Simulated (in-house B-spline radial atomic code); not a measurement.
# Eu⁵⁺: a fraction of an electron removed from 4d, part 2 of 2

How does the BP86 energy of Eu⁵⁺ change when part of an electron is removed from 4d?

Calculated with an in-house B-spline radial atomic code; non-relativistic BP86, spin-polarised. How does the BP86 energy of Eu⁵⁺ change when part of an electron is removed from 4d? The steps go on from the part before.

## Step 7: 0.5 electron removed from 4d

Settings of the run:

```ini
Z = 63
electrons = 57.5
configuration = [Kr] 4d9.5 4f5 5s2 5p5
hamiltonian = nr
method = b88,p86
spin_polarised = True
```

From the record:

```text
status: converged
iterations: 10
energy [hartree]: {"total": -10417.9517507, "kinetic": 10414.8954055, "nuclear": -24544.8993921, "coulomb": 3943.52722642, "xc": -231.47499058}
orbitals [hartree, bohr; first row names the columns]:
  - ["name", "occ", "eps", "<r>"]
  - ["1s up", 1.0, -1677.1815, 0.024082]
  - ["1s down", 1.0, -1677.1782, 0.024082]
  - ["2s up", 1.0, -268.62032, 0.10262]
  - ["2s down", 1.0, -268.60537, 0.10261]
  - ["2p up", 3.0, -255.48657, 0.087057]
  - ["2p down", 3.0, -255.4743, 0.087054]
  - ["3s up", 1.0, -61.388871, 0.26555]
  - ["3s down", 1.0, -61.287674, 0.26531]
  - ["3p up", 3.0, -55.568392, 0.2553]
  - ["3p down", 3.0, -55.47449, 0.25504]
  - ["3d up", 5.0, -44.719767, 0.22697]
  - ["3d down", 5.0, -44.646568, 0.22669]
  - ["4s up", 1.0, -14.477745, 0.59606]
  - ["4s down", 1.0, -14.27007, 0.59644]
  - ["4p up", 3.0, -12.209648, 0.60957]
  - ["4p down", 3.0, -12.003088, 0.61012]
  - ["4d up", 5.0, -8.1710388, 0.64229]
  - ["4d down", 4.5, -7.9669017, 0.64359]
  - ["4f up", 5.0, -3.231373, 0.75789]
  - ["5s up", 1.0, -3.959187, 1.3432]
  - ["5s down", 1.0, -3.8495876, 1.3585]
  - ["5p up", 3.0, -3.2637575, 1.4509]
  - ["5p down", 2.0, -3.1676404, 1.4712]
sum_r [bohr^k]: {"-1": 389.6016, "1": 29.85143, "2": 28.65857}
energy_minus_base [hartree]: 3.8688776
```

Run time: 0.09 s. Hardware: 1 thread, shared host.

## Step 8: 0.6 electron removed from 4d

Settings of the run:

```ini
Z = 63
electrons = 57.4
configuration = [Kr] 4d9.4 4f5 5s2 5p5
hamiltonian = nr
method = b88,p86
spin_polarised = True
```

From the record:

```text
status: converged
iterations: 10
energy [hartree]: {"total": -10417.150427, "kinetic": 10414.1000696, "nuclear": -24537.6406706, "coulomb": 3937.74432279, "xc": -231.354148841}
orbitals [hartree, bohr; first row names the columns]:
  - ["name", "occ", "eps", "<r>"]
  - ["1s up", 1.0, -1677.2979, 0.024082]
  - ["1s down", 1.0, -1677.2946, 0.024082]
  - ["2s up", 1.0, -268.7381, 0.10262]
  - ["2s down", 1.0, -268.72091, 0.10261]
  - ["2p up", 3.0, -255.60464, 0.087057]
  - ["2p down", 3.0, -255.59065, 0.087054]
  - ["3s up", 1.0, -61.498586, 0.26554]
  - ["3s down", 1.0, -61.39559, 0.2653]
  - ["3p up", 3.0, -55.678473, 0.2553]
  - ["3p down", 3.0, -55.582744, 0.25503]
  - ["3d up", 5.0, -44.831414, 0.22696]
  - ["3d down", 5.0, -44.755975, 0.22668]
  - ["4s up", 1.0, -14.57863, 0.59578]
  - ["4s down", 1.0, -14.364814, 0.5962]
  - ["4p up", 3.0, -12.309829, 0.60921]
  - ["4p down", 3.0, -12.097231, 0.60981]
  - ["4d up", 5.0, -8.2695838, 0.64158]
  - ["4d down", 4.4, -8.0596553, 0.64298]
  - ["4f up", 5.0, -3.3241787, 0.75408]
  - ["5s up", 1.0, -4.026147, 1.3392]
  - ["5s down", 1.0, -3.9156267, 1.3546]
  - ["5p up", 3.0, -3.3273409, 1.4454]
  - ["5p down", 2.0, -3.230417, 1.4656]
sum_r [bohr^k]: {"-1": 389.4864, "1": 29.7232, "2": 28.43924}
energy_minus_base [hartree]: 4.67020134
```

It took 0.09 s on 1 thread, shared host.

## Step 9: 0.74 electron removed from 4d

Settings of the run:

```ini
Z = 63
electrons = 57.26
configuration = [Kr] 4d9.26 4f5 5s2 5p5
hamiltonian = nr
method = b88,p86
spin_polarised = True
```

From the record:

```text
status: converged
iterations: 10
energy [hartree]: {"total": -10416.0129394, "kinetic": 10412.9710341, "nuclear": -24527.4085729, "coulomb": 3929.60887431, "xc": -231.184274958}
orbitals [hartree, bohr; first row names the columns]:
  - ["name", "occ", "eps", "<r>"]
  - ["1s up", 1.0, -1677.4621, 0.024082]
  - ["1s down", 1.0, -1677.4587, 0.024082]
  - ["2s up", 1.0, -268.90415, 0.10262]
  - ["2s down", 1.0, -268.88379, 0.10261]
  - ["2p up", 3.0, -255.77107, 0.087056]
  - ["2p down", 3.0, -255.75467, 0.087053]
  - ["3s up", 1.0, -61.653278, 0.26553]
  - ["3s down", 1.0, -61.547763, 0.26528]
  - ["3p up", 3.0, -55.833681, 0.25528]
  - ["3p down", 3.0, -55.735391, 0.25501]
  - ["3d up", 5.0, -44.988828, 0.22694]
  - ["3d down", 5.0, -44.910245, 0.22666]
  - ["4s up", 1.0, -14.720735, 0.5954]
  - ["4s down", 1.0, -14.498277, 0.59586]
  - ["4p up", 3.0, -12.450943, 0.6087]
  - ["4p down", 3.0, -12.229849, 0.60936]
  - ["4d up", 5.0, -8.4084092, 0.64059]
  - ["4d down", 4.26, -8.190324, 0.64212]
  - ["4f up", 5.0, -3.4551132, 0.74891]
  - ["5s up", 1.0, -4.1204642, 1.3336]
  - ["5s down", 1.0, -4.0086255, 1.3491]
  - ["5p up", 3.0, -3.4169518, 1.4377]
  - ["5p down", 2.0, -3.3188678, 1.4579]
sum_r [bohr^k]: {"-1": 389.3239, "1": 29.54537, "2": 28.13784}
energy_minus_base [hartree]: 5.80768891
```

Run time: 0.09 s. Hardware: 1 thread, shared host.

## Step 10: 0.82 electron removed from 4d

Settings of the run:

```ini
Z = 63
electrons = 57.18
configuration = [Kr] 4d9.18 4f5 5s2 5p5
hamiltonian = nr
method = b88,p86
spin_polarised = True
```

From the record:

```text
status: converged
iterations: 10
energy [hartree]: {"total": -10415.3547121, "kinetic": 10412.3176725, "nuclear": -24521.5254991, "coulomb": 3924.93996945, "xc": -231.086854933}
orbitals [hartree, bohr; first row names the columns]:
  - ["name", "occ", "eps", "<r>"]
  - ["1s up", 1.0, -1677.5565, 0.024082]
  - ["1s down", 1.0, -1677.5531, 0.024082]
  - ["2s up", 1.0, -268.99962, 0.10262]
  - ["2s down", 1.0, -268.97745, 0.10261]
  - ["2p up", 3.0, -255.86676, 0.087056]
  - ["2p down", 3.0, -255.84898, 0.087052]
  - ["3s up", 1.0, -61.742236, 0.26553]
  - ["3s down", 1.0, -61.635281, 0.26527]
  - ["3p up", 3.0, -55.922935, 0.25528]
  - ["3p down", 3.0, -55.823182, 0.255]
  - ["3d up", 5.0, -45.079351, 0.22693]
  - ["3d down", 5.0, -44.998968, 0.22664]
  - ["4s up", 1.0, -14.802384, 0.59517]
  - ["4s down", 1.0, -14.574963, 0.59567]
  - ["4p up", 3.0, -12.532022, 0.6084]
  - ["4p down", 3.0, -12.306048, 0.6091]
  - ["4d up", 5.0, -8.4881818, 0.64003]
  - ["4d down", 4.18, -8.2654087, 0.64163]
  - ["4f up", 5.0, -3.5304513, 0.74604]
  - ["5s up", 1.0, -4.174656, 1.3305]
  - ["5s down", 1.0, -4.0620489, 1.346]
  - ["5p up", 3.0, -3.4684657, 1.4334]
  - ["5p down", 2.0, -3.3697028, 1.4535]
sum_r [bohr^k]: {"-1": 389.2306, "1": 29.44461, "2": 27.96848}
energy_minus_base [hartree]: 6.46591621
```

Run time: 0.09 s. Hardware: 1 thread, shared host.

## Step 11: 0.95 electron removed from 4d

Settings of the run:

```ini
Z = 63
electrons = 57.05
configuration = [Kr] 4d9.05 4f5 5s2 5p5
hamiltonian = nr
method = b88,p86
spin_polarised = True
```

From the record:

```text
status: converged
iterations: 10
energy [hartree]: {"total": -10414.2722455, "kinetic": 10411.2431677, "nuclear": -24511.9101313, "coulomb": 3917.32274856, "xc": -230.928030445}
orbitals [hartree, bohr; first row names the columns]:
  - ["name", "occ", "eps", "<r>"]
  - ["1s up", 1.0, -1677.7109, 0.024082]
  - ["1s down", 1.0, -1677.7073, 0.024082]
  - ["2s up", 1.0, -269.15568, 0.10262]
  - ["2s down", 1.0, -269.13054, 0.10261]
  - ["2p up", 3.0, -256.02317, 0.087055]
  - ["2p down", 3.0, -256.00312, 0.087051]
  - ["3s up", 1.0, -61.887651, 0.26552]
  - ["3s down", 1.0, -61.778355, 0.26526]
  - ["3p up", 3.0, -56.068836, 0.25527]
  - ["3p down", 3.0, -55.966702, 0.25498]
  - ["3d up", 5.0, -45.227325, 0.22692]
  - ["3d down", 5.0, -45.144008, 0.22662]
  - ["4s up", 1.0, -14.935739, 0.59481]
  - ["4s down", 1.0, -14.700214, 0.59535]
  - ["4p up", 3.0, -12.66445, 0.60792]
  - ["4p down", 3.0, -12.430505, 0.60868]
  - ["4d up", 5.0, -8.618488, 0.63911]
  - ["4d down", 4.05, -8.3880536, 0.64083]
  - ["4f up", 5.0, -3.6536656, 0.7415]
  - ["5s up", 1.0, -4.2631708, 1.3254]
  - ["5s down", 1.0, -4.1492917, 1.3411]
  - ["5p up", 3.0, -3.5526467, 1.4264]
  - ["5p down", 2.0, -3.4527565, 1.4465]
sum_r [bohr^k]: {"-1": 389.0779, "1": 29.28215, "2": 27.69755}
energy_minus_base [hartree]: 7.54838283
```

Wall time 0.09 s (1 thread, shared host).

## Step 12: 1 electron removed from 4d

Settings of the run:

```ini
Z = 63
electrons = 57.0
configuration = [Kr] 4d9 4f5 5s2 5p5
hamiltonian = nr
method = b88,p86
spin_polarised = True
```

From the record:

```text
status: converged
iterations: 10
energy [hartree]: {"total": -10413.8516589, "kinetic": 10410.8256616, "nuclear": -24508.1938259, "coulomb": 3914.38328504, "xc": -230.866779603}
orbitals [hartree, bohr; first row names the columns]:
  - ["name", "occ", "eps", "<r>"]
  - ["1s up", 1.0, -1677.7705, 0.024082]
  - ["1s down", 1.0, -1677.7669, 0.024082]
  - ["2s up", 1.0, -269.21599, 0.10262]
  - ["2s down", 1.0, -269.18971, 0.10261]
  - ["2p up", 3.0, -256.08363, 0.087055]
  - ["2p down", 3.0, -256.06271, 0.087051]
  - ["3s up", 1.0, -61.943859, 0.26552]
  - ["3s down", 1.0, -61.833662, 0.26525]
  - ["3p up", 3.0, -56.125232, 0.25526]
  - ["3p down", 3.0, -56.022181, 0.25498]
  - ["3d up", 5.0, -45.284523, 0.22691]
  - ["3d down", 5.0, -45.200076, 0.22661]
  - ["4s up", 1.0, -14.98725, 0.59467]
  - ["4s down", 1.0, -14.748594, 0.59522]
  - ["4p up", 3.0, -12.715602, 0.60774]
  - ["4p down", 3.0, -12.478579, 0.60852]
  - ["4d up", 5.0, -8.6688255, 0.63876]
  - ["4d down", 4.0, -8.4354296, 0.64052]
  - ["4f up", 5.0, -3.7013127, 0.73979]
  - ["5s up", 1.0, -4.2973629, 1.3235]
  - ["5s down", 1.0, -4.1829869, 1.3392]
  - ["5p up", 3.0, -3.585178, 1.4238]
  - ["5p down", 2.0, -3.4848462, 1.4439]
sum_r [bohr^k]: {"-1": 389.0189, "1": 29.22008, "2": 27.59472}
energy_minus_base [hartree]: 7.96896943
```

Run time: 0.09 s. Hardware: 1 thread, shared host.

## Step 13: Results

What follows sums up all 2 parts.

| fraction | energy change (eV) | less the straight line (eV) | level 4d down (eV) | sum of <r²> (bohr²) |
| --- | --- | --- | --- | --- |
| 0 | 0.0000 | 0.0000 | -204.38 | 29.810 |
| 0.12 | 24.7020 | -1.3196 | -207.32 | 29.525 |
| 0.17 | 35.0991 | -1.7648 | -208.56 | 29.408 |
| 0.29 | 60.3045 | -2.5811 | -211.53 | 29.131 |
| 0.45 | 94.4694 | -3.1116 | -215.53 | 28.770 |
| 0.5 | 105.2775 | -3.1458 | -216.79 | 28.659 |
| 0.6 | 127.0827 | -3.0254 | -219.31 | 28.439 |
| 0.74 | 158.0353 | -2.4313 | -222.87 | 28.138 |
| 0.82 | 175.9465 | -1.8678 | -224.91 | 27.968 |
| 0.95 | 205.4020 | -0.6024 | -228.25 | 27.698 |
| 1 | 216.8467 | 0.0000 | -229.54 | 27.595 |

From fraction 0 to 1 the energy changes by 216.847 eV. It sags under the straight line by up to 3.15 eV (at 0.5). Slater's transition state, the slope from the orbital energy at fraction 0.5 (Janak's theorem), gives 216.790 eV for the whole step.
